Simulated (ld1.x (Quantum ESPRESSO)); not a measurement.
# Pseudopotential generation for Ba: TM, PBE, part 2 of 2

Aim: build the potential from the settings below, then test how well it stands in for the atom: other configurations, scattering, ghost states and the plane-wave cutoff that it needs.

ld1.x (Quantum ESPRESSO) 7.5; PBE, scalar-relativistic. The steps go on from the part before.

### Step 3. Configuration tests

Contents of Ba.test.in:

```
 &input
   title='Ba', zed=56., rel=1, dft='PBE', iswitch=2,
   config='[Xe] 5d0 6s2 6p0'
 /
 &test
   file_pseudo='Ba.UPF', nconf=8,
   configts(1)='5d0 6s2 6p0',
   configts(2)='5d0 6s1 6p0',
   configts(3)='5d0 6s1.5 6p0',
   configts(4)='5d0 6s1 6p1',
   configts(5)='5d1 6s0 6p0',
   configts(6)='5d0 6s0 6p2',
   configts(7)='5d0 6s0 6p1',
   configts(8)='5d0.5 6s1.5 6p0'
 /
```

The run is started by

```sh
$ ld1.x < Ba.test.in > Ba.test.out
```

Ba.test.out, the pseudopotential blocks, each with the warnings that came before it:

```text
     ---------------------- Testing the pseudopotential ----------------------

     Ba
     scalar relativistic calculation

     atomic number is 56.00   valence charge is  2.00
     dft =PBE   lsd =0 sic =0 latt =0  beta=0.20 tr2=1.0E-14
     mesh =1251 r(mesh) =  99.44933 xmin = -7.00 dx = 0.01250

     n l     nl             e AE (Ry)        e PS (Ry)    De AE-PS (Ry)
     3 2     5D   1( 0.00)       -0.14835       -0.14835       -0.00000
     1 0     6S   1( 2.00)       -0.23738       -0.23738        0.00000
     2 1     6P   1( 0.00)       -0.09137       -0.09137       -0.00000

     eps = 6.0E-16  iter =  6

     Etot =  -16271.136493 Ry,   -8135.568246 Ha, -221380.089881 eV
     Etotps =    -1.096402 Ry,      -0.548201 Ha,     -14.917304 eV

     Ekin =       0.247136 Ry,       0.123568 Ha,       3.362453 eV
     Encl =      -2.051515 Ry,      -1.025757 Ha,     -27.912281 eV
     Ehrt =       0.750938 Ry,       0.375469 Ha,      10.217036 eV
     Ecxc =      -0.445383 Ry,      -0.222692 Ha,      -6.059746 eV
     Epseu=       0.402422 Ry,       0.201211 Ha,       5.475235 eV

     ---------------------- End of pseudopotential test ----------------------

     ---------------------- Testing the pseudopotential ----------------------

     Ba
     scalar relativistic calculation

     atomic number is 56.00   valence charge is  2.00
     dft =PBE   lsd =0 sic =0 latt =0  beta=0.20 tr2=1.0E-14
     mesh =1251 r(mesh) =  99.44933 xmin = -7.00 dx = 0.01250

     n l     nl             e AE (Ry)        e PS (Ry)    De AE-PS (Ry)
     3 2     5D   1( 0.00)       -0.51980       -0.51238       -0.00742  !
     1 0     6S   1( 1.00)       -0.55743       -0.55423       -0.00320
     2 1     6P   1( 0.00)       -0.36654       -0.36701        0.00048

     eps = 7.0E-15  iter = 87

     Etot =  -16270.742401 Ry,   -8135.371201 Ha, -221374.727994 eV
     Etotps =    -0.702919 Ry,      -0.351460 Ha,      -9.563702 eV
     dEtot_ae =       0.394091 Ry
     dEtot_ps =       0.393483 Ry,   Delta E=       0.000609 Ry

     Ekin =       0.151211 Ry,       0.075606 Ha,       2.057337 eV
     Encl =      -1.153357 Ry,      -0.576679 Ha,     -15.692225 eV
     Ehrt =       0.206258 Ry,       0.103129 Ha,       2.806282 eV
     Ecxc =      -0.199507 Ry,      -0.099754 Ha,      -2.714435 eV
     Epseu=       0.292476 Ry,       0.146238 Ha,       3.979340 eV

     ---------------------- End of pseudopotential test ----------------------

     ---------------------- Testing the pseudopotential ----------------------

     Ba
     scalar relativistic calculation

     atomic number is 56.00   valence charge is  2.00
     dft =PBE   lsd =0 sic =0 latt =0  beta=0.20 tr2=1.0E-14
     mesh =1251 r(mesh) =  99.44933 xmin = -7.00 dx = 0.01250

     n l     nl             e AE (Ry)        e PS (Ry)    De AE-PS (Ry)
     3 2     5D   1( 0.00)       -0.32586       -0.32466       -0.00120
     1 0     6S   1( 1.50)       -0.39253       -0.39230       -0.00024
     2 1     6P   1( 0.00)       -0.22389       -0.22464        0.00075

     eps = 9.6E-15  iter = 41

     Etot =  -16270.979487 Ry,   -8135.489744 Ha, -221377.953717 eV
     Etotps =    -0.939407 Ry,      -0.469703 Ha,     -12.781282 eV
     dEtot_ae =       0.157005 Ry
     dEtot_ps =       0.156995 Ry,   Delta E=       0.000010 Ry

     Ekin =       0.207188 Ry,       0.103594 Ha,       2.818939 eV
     Encl =      -1.633445 Ry,      -0.816722 Ha,     -22.224145 eV
     Ehrt =       0.444391 Ry,       0.222195 Ha,       6.046245 eV
     Ecxc =      -0.322926 Ry,      -0.161463 Ha,      -4.393631 eV
     Epseu=       0.365385 Ry,       0.182692 Ha,       4.971311 eV

     ---------------------- End of pseudopotential test ----------------------

     ---------------------- Testing the pseudopotential ----------------------

     Ba
     scalar relativistic calculation

     atomic number is 56.00   valence charge is  2.00
     dft =PBE   lsd =0 sic =0 latt =0  beta=0.20 tr2=1.0E-14
     mesh =1251 r(mesh) =  99.44933 xmin = -7.00 dx = 0.01250

     n l     nl             e AE (Ry)        e PS (Ry)    De AE-PS (Ry)
     3 2     5D   1( 0.00)       -0.20816       -0.20385       -0.00432
     1 0     6S   1( 1.00)       -0.27994       -0.27751       -0.00243
     2 1     6P   1( 1.00)       -0.12773       -0.12758       -0.00015

     eps = 4.8E-15  iter = 37

     Etot =  -16270.987348 Ry,   -8135.493674 Ha, -221378.060664 eV
     Etotps =    -0.948253 Ry,      -0.474127 Ha,     -12.901641 eV
     dEtot_ae =       0.149145 Ry
     dEtot_ps =       0.148149 Ry,   Delta E=       0.000996 Ry

     Ekin =       0.272450 Ry,       0.136225 Ha,       3.706867 eV
     Encl =      -1.805849 Ry,      -0.902925 Ha,     -24.569832 eV
     Ehrt =       0.656859 Ry,       0.328430 Ha,       8.937028 eV
     Ecxc =      -0.388909 Ry,      -0.194454 Ha,      -5.291370 eV
     Epseu=       0.317196 Ry,       0.158598 Ha,       4.315666 eV

     ---------------------- End of pseudopotential test ----------------------

     Warning: n=1, l=0 expected 0 nodes, found 1
     Warning: n=2, l=1 expected 0 nodes, found 1
     ---------------------- Testing the pseudopotential ----------------------

     Ba
     scalar relativistic calculation

     atomic number is 56.00   valence charge is  2.00
     dft =PBE   lsd =0 sic =0 latt =0  beta=0.20 tr2=1.0E-14
     mesh =1251 r(mesh) =  99.44933 xmin = -7.00 dx = 0.01250

     n l     nl             e AE (Ry)        e PS (Ry)    De AE-PS (Ry)
     3 2     5D   1( 1.00)       -0.43498       -0.46176        0.02678  !
     1 0     6S   1( 0.00)       -0.49762       -0.53062        0.03300  !
     2 1     6P   1( 0.00)       -0.32008       -0.32008        0.00000

     eps = 1.9E-15  iter = 12

     Etot =  -16270.692287 Ry,   -8135.346143 Ha, -221374.046153 eV
     Etotps =    -0.687250 Ry,      -0.343625 Ha,      -9.350517 eV
     dEtot_ae =       0.444206 Ry
     dEtot_ps =       0.409151 Ry,   Delta E=       0.035055 Ry

     Ekin =       1.422954 Ry,       0.711477 Ha,      19.360273 eV
     Encl =      -2.361457 Ry,      -1.180729 Ha,     -32.129263 eV
     Ehrt =       0.305353 Ry,       0.152677 Ha,       4.154540 eV
     Ecxc =      -0.282841 Ry,      -0.141421 Ha,      -3.848252 eV
     Epseu=       0.228741 Ry,       0.114371 Ha,       3.112186 eV

     ---------------------- End of pseudopotential test ----------------------

     ---------------------- Testing the pseudopotential ----------------------

     Ba
     scalar relativistic calculation

     atomic number is 56.00   valence charge is  2.00
     dft =PBE   lsd =0 sic =0 latt =0  beta=0.20 tr2=1.0E-14
     mesh =1251 r(mesh) =  99.44933 xmin = -7.00 dx = 0.01250

     n l     nl             e AE (Ry)        e PS (Ry)    De AE-PS (Ry)
     3 2     5D   1( 0.00)       -0.26249       -0.24128       -0.02121  !
     1 0     6S   1( 0.00)       -0.31598       -0.30611       -0.00987  !
     2 1     6P   1( 2.00)       -0.15757       -0.15591       -0.00165

     eps = 7.7E-16  iter = 14

     Etot =  -16270.832147 Ry,   -8135.416073 Ha, -221375.949044 eV
     Etotps =    -0.797592 Ry,      -0.398796 Ha,     -10.851792 eV
     dEtot_ae =       0.304346 Ry
     dEtot_ps =       0.298810 Ry,   Delta E=       0.005536 Ry

     Ekin =       0.310964 Ry,       0.155482 Ha,       4.230884 eV
     Encl =      -1.543375 Ry,      -0.771688 Ha,     -20.998690 eV
     Ehrt =       0.590346 Ry,       0.295173 Ha,       8.032068 eV
     Ecxc =      -0.356760 Ry,      -0.178380 Ha,      -4.853970 eV
     Epseu=       0.201233 Ry,       0.100617 Ha,       2.737916 eV

     ---------------------- End of pseudopotential test ----------------------

     BEWARE! Errors in PS-KS equations
     ---------------------- Testing the pseudopotential ----------------------

     Ba
     scalar relativistic calculation

     atomic number is 56.00   valence charge is  2.00
     dft =PBE   lsd =0 sic =0 latt =0  beta=0.20 tr2=1.0E-14
     mesh =1251 r(mesh) =  99.44933 xmin = -7.00 dx = 0.01250

     n l     nl             e AE (Ry)        e PS (Ry)    De AE-PS (Ry)
     3 2     5D   1( 0.00)       -0.57754       -0.71030        0.13276  !
     1 0     6S   1( 0.00)       -0.60009       -0.60009        0.00000
     2 1     6P   1( 1.00)       -0.40920       -0.40434       -0.00486

     eps = 1.9E-15  iter = 34

     Etot =  -16270.551345 Ry,   -8135.275673 Ha, -221372.128542 eV
     Etotps =    -0.404341 Ry,      -0.202170 Ha,      -5.501333 eV
     dEtot_ae =       0.585148 Ry
     dEtot_ps =       0.692061 Ry,   Delta E=      -0.106913 Ry

     Ekin =      -0.404341 Ry,      -0.202170 Ha,      -5.501333 eV
     Encl =       0.000000 Ry,       0.000000 Ha,       0.000000 eV
     Ehrt =       0.000000 Ry,       0.000000 Ha,       0.000000 eV
     Ecxc =       0.000000 Ry,       0.000000 Ha,       0.000000 eV

     ---------------------- End of pseudopotential test ----------------------

     ---------------------- Testing the pseudopotential ----------------------

     Ba
     scalar relativistic calculation

     atomic number is 56.00   valence charge is  2.00
     dft =PBE   lsd =0 sic =0 latt =0  beta=0.20 tr2=1.0E-14
     mesh =1251 r(mesh) =  99.44933 xmin = -7.00 dx = 0.01250

     n l     nl             e AE (Ry)        e PS (Ry)    De AE-PS (Ry)
     3 2     5D   1( 0.50)       -0.12135       -0.14255        0.02120  !
     1 0     6S   1( 1.50)       -0.21974       -0.21734       -0.00240
     2 1     6P   1( 0.00)       -0.08168       -0.07971       -0.00196

     eps = 6.7E-15  iter = 57

     Etot =  -16271.089625 Ry,   -8135.544812 Ha, -221379.452209 eV
     Etotps =    -1.058157 Ry,      -0.529079 Ha,     -14.396962 eV
     dEtot_ae =       0.046868 Ry
     dEtot_ps =       0.038244 Ry,   Delta E=       0.008624 Ry

     Ekin =       0.751613 Ry,       0.375806 Ha,      10.226212 eV
     Encl =      -2.544416 Ry,      -1.272208 Ha,     -34.618541 eV
     Ehrt =       0.794188 Ry,       0.397094 Ha,      10.805472 eV
     Ecxc =      -0.456538 Ry,      -0.228269 Ha,      -6.211521 eV
     Epseu=       0.396997 Ry,       0.198498 Ha,       5.401417 eV

     ---------------------- End of pseudopotential test ----------------------
```

1 test gave no usable energy difference (5d0 6s0 6p1).

Energies count from the reference configuration 5d0 6s2 6p0; the error is all-electron less pseudo. A star marks tests that logged a warning.

| valence configuration | charge | ΔE all-electron (eV) | error AE − PS (meV) |
| --- | --- | --- | --- |
| 5d0 6s1 6p0 | +1 | 5.362 | +8.3 |
| 5d0 6s1.5 6p0 | +0.5 | 2.136 | +0.1 |
| 5d0 6s1 6p1 | 0 | 2.029 | +14 |
| 5d1 6s0 6p0 * | +1 | 6.044 | +477 |
| 5d0 6s0 6p2 | 0 | 4.141 | +75 |
| 5d0.5 6s1.5 6p0 | 0 | 0.638 | +117 |

### Step 4. Does it scatter like the atom?

Taken from the files of the generation run. The phase is arctan(r·u′/u) with u = r·R, unwrapped, with energies in Ry. A pole is an energy at which the radial function vanishes at the test radius. The pseudo phase is shifted by a multiple of π to meet the all-electron one at the reference energy. Levels narrower than the energy grid can be missing from the poles. The last column is the largest difference on the grid between −1 and +1 Ry.

| channel | radius (bohr) | reference (Ry) | poles AE | poles PS | window around the reference with phases within 0.05 rad (Ry) | largest difference near zero (rad) |
| --- | --- | --- | --- | --- | --- | --- |
| s | 4.57 | -0.24 | 0.44, 3.44 | 0.34, 1.12, 4.11 | below 0.4 | 2.842 |
| p | 4.57 | -0.09 | -1.36, 1.01, 4.17 | -1.83, 0.74, 2.49 | -1.3 to 0.2 | 0.110 |
| d | 4.57 | -0.15 | 0.05, 2.12 | 0.05, 2.06, 4.99 | below 0.8 | 0.062 |

Phases (rad) along the scan:

```tsv
E (Ry)	s AE	s PS	d AE	d PS
-2.00	1.396	1.394	1.411	1.411
-1.52	1.359	1.357	1.385	1.385
-1.04	1.286	1.283	1.339	1.339
-0.56	1.018	1.013	1.211	1.211
-0.08	-1.115	-1.121	-1.299	-1.299
0.40	-1.557	-1.609	-1.835	-1.837
0.88	-1.696	-4.538	-2.975	-3.037
1.36	-1.916	-4.784	-4.477	-4.491
1.84	-3.682	-4.939	-4.660	-4.669
2.32	-4.508	-5.841	-4.744	-4.757
2.80	-4.637	-7.573	-4.828	-4.861
3.28	-4.697	-7.753	-5.021	-5.293
3.76	-4.742	-7.820	-6.997	-7.542
4.24	-4.790	-7.865	-7.675	-7.758
4.72	-4.870	-7.908	-7.781	-7.827
```

### Step 5. Cutoff and ghost test in a Bessel basis

A separate test, outside the generator: the pseudo-atom's Hamiltonian at the reference potential is diagonalised in spherical Bessel functions j_l(qr) that vanish at 20 bohr, with q² up to the cutoff.

All-electron valence levels (Ry): 6s -0.2374, 6p -0.0914, 5d -0.1484. The lowest levels of each channel (Ry) by cutoff; the last column sums, over occupied levels, occupation times the distance from the level at 400 Ry. A positive value at high cutoff is not a bound level.

```tsv
cutoff (Ry)	s #1	s #2	p #1	p #2	d #1	f #1	Σ f·Δε (mRy)
6	-3.8990	-0.2371	-0.9106	-0.0912	-0.1255	0.0820	0.5
8	-4.5882	-0.2374	-1.2454	-0.0912	-0.1442	0.0820	0.1
10	-4.8229	-0.2374	-1.4621	-0.0912	-0.1475	0.0820	0.0
400	-5.1098	-0.2374	-1.8301	-0.0913	-0.1484	0.0820	0.0
```

The sum stays within 10 mRy from 6 Ry or less and within 1 mRy from 6 Ry or less. The sum leaves out empty levels, which can need more. Ghost test: ghost states, bound below the all-electron valence or empty levels of the same l: s at -69.5 eV, p at -24.9 eV.

### Step 6. Outcome

The summary covers parts 1 to 2.

| quantity | value |
| --- | --- |
| cutoffs for 10 and 1 mRy, occupied levels | 6 Ry or less and 6 Ry or less |
| bound ghosts | s at -69.52 eV, p at -24.90 eV |
| largest test error (AE − PS) | +477 meV, for 5d1 6s0 6p0 (one of 2 tests with a warning) (1 test unsolved) |
| largest phase difference near zero energy, channels read | 2.842 rad |

It has a bound ghost (s, p), a state that the atom doesn't have, and that rules the file out. By total energies transferability is poor: the largest error is 477 meV on 6.0 eV, for 5d1 6s0 6p0. Of the tests 1 gave no usable energy difference, which is a warning in itself. It counts as soft on the atom at that tolerance, with 6 Ry or less needed at the looser tolerance. That counts occupied waves only; other projectors can need more. Near zero energy the largest phase difference among the channels read is 2.84 rad, in the s channel. A step near π is an extra or missing state, not a misfit of shape. The pseudo curves have a pole with no partner nearby in the atom's: s at 1.12 Ry. At positive energy that is a spurious or a displaced resonance.

Run time: the run behind this took 1.9 s of wall time on one thread of Arm Neoverse V1. The machine was shared, so the time is rough.
